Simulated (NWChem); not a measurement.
System: CBr₃F; SMILES FC(Br)(Br)Br

Program: NWChem. Pople sets run with spherical d functions. Structure relaxed at the PBE0/def2-SVP level. Total energies compare along this basis series because the functional is fixed.

| level | basis functions | energy (Ha) | highest occupied level (eV) | orbital gap (eV) | dipole (D) |
|---|---|---|---|---|---|
| B3LYP/STO-3G | 64 | -7773.9877 | -5.13 | 6.91 | 0.59 |
| B3LYP/3-21G | 84 | -7822.5376 | -7.59 | 5.49 | 0.52 |
| B3LYP/6-31G* | 124 | -7859.5299 | -7.95 | 5.49 | 0.28 |
| B3LYP/def2-SVP | 124 | -7859.4184 | -7.84 | 5.68 | 0.42 |
| B3LYP/def2-SVPD | 166 | -7859.4413 | -8.08 | 5.51 | 0.48 |
| B3LYP/def2-TZVP | 206 | -7860.5280 | -8.03 | 5.57 | 0.39 |
| B3LYP/aug-cc-pVTZ | 269 | -7860.6633 | -8.06 | 5.50 | 0.42 |
